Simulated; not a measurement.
# Mg5Sc: the cost of one run

Computed with an electronic-structure code (DFT PBEsol, scalar-relativistic, plane waves, PAW, unless a step's input says otherwise).

### Step 1. The system as given

The structure is orthorhombic, space group Amm2 (No. 38). Conventional cell: a = 5.162 Å, b = 3.284 Å, c = 16.253 Å, α = 90.00°, β = 90.00°, γ = 90.00°. Mg (site symmetry mm2) has 12 Mg at 3.15 to 3.28 Å as nearest neighbours. Mg (site symmetry mm2) has 8 Mg at 3.13 to 3.28 Å and 4 Sc at 3.14 Å as nearest neighbours. Around Mg (site symmetry mm2) lie 10 Mg at 3.13 to 3.28 Å and 2 Sc at 3.22 Å. Mg (site symmetry mm2) is surrounded by 2 Sc at 3.12 Å and 10 Mg at 3.15 to 3.28 Å. Mg (site symmetry mm2) is surrounded by 10 Mg at 3.16 to 3.28 Å and 2 Sc at 3.22 Å. Sc (site symmetry mm2) is surrounded by 10 Mg at 3.12 to 3.22 Å and 2 Sc at 3.28 Å.

As a file:

```cif
data_structure
_symmetry_space_group_name_H-M 'Amm2'
_symmetry_Int_Tables_number 38
_cell_length_a 5.1617
_cell_length_b 3.2838
_cell_length_c 16.2533
_cell_angle_alpha 90.000
_cell_angle_beta 90.000
_cell_angle_gamma 90.000
_cell_volume 275.49
loop_
_atom_site_label
_atom_site_type_symbol
_atom_site_symmetry_multiplicity
_atom_site_Wyckoff_symbol
_atom_site_fract_x
_atom_site_fract_y
_atom_site_fract_z
_atom_site_occupancy
Mg1 Mg 2 a 0.00000 0.50000 0.49447 1
Mg2 Mg 2 a 0.00000 0.00000 0.32876 1
Mg3 Mg 2 a 0.00000 0.50000 0.16508 1
Mg4 Mg 2 b 0.50000 0.00000 0.44742 1
Mg5 Mg 2 b 0.50000 0.00000 0.11356 1
Sc1 Sc 2 b 0.50000 0.50000 0.28404 1
```

The structure comes from the Materials Project (structure only).

### Step 2. Ground state at the listed geometry

input.yaml reads:

```yaml
crystal:
  lattice:
    - [0.0, 3.28383238, 0.0]
    - [5.16169243, 0.0, 0.0]
    - [0.0, -1.64191619, -8.12663165]
  atoms:
    - { symbol: Mg, position: [0.99446837, 0.0, 0.98893674] }
    - { symbol: Mg, position: [0.32876229, 0.0, 0.65752458] }
    - { symbol: Mg, position: [0.66507879, 0.0, 0.33015758] }
    - { symbol: Mg, position: [0.44742316, 0.5, 0.89484632] }
    - { symbol: Mg, position: [0.11356125, 0.5, 0.2271225] }
    - { symbol: Sc, position: [0.78403915, 0.5, 0.5680783] }
basis:
  ecutwfc: 500
  fft_grid_basis: typed
kpoints:
  mp_grid: { grid: [10, 8, 10] }
hamiltonian:
  xc: pbesol
  pseudopotentials: { kind: paw }
scf:
  occupations: { method: gaussian, width: 0.05 }
output:
  forces: true
  stress: true
  eigenvalues: true
  bader: true
  write_density: true
  volumetric_format: npy
  elf: true
```

Command:

```
> dft run input.yaml --threads 2 --pin off --max-ram 4096MiB --backend cpu --events-out ev --progress --plain --runs-dir out
```

Q: Estimate wall time and peak memory on 2 threads of Arm Neoverse N1, shared host.

About 1.9 min, with a peak of 0.88 GiB.
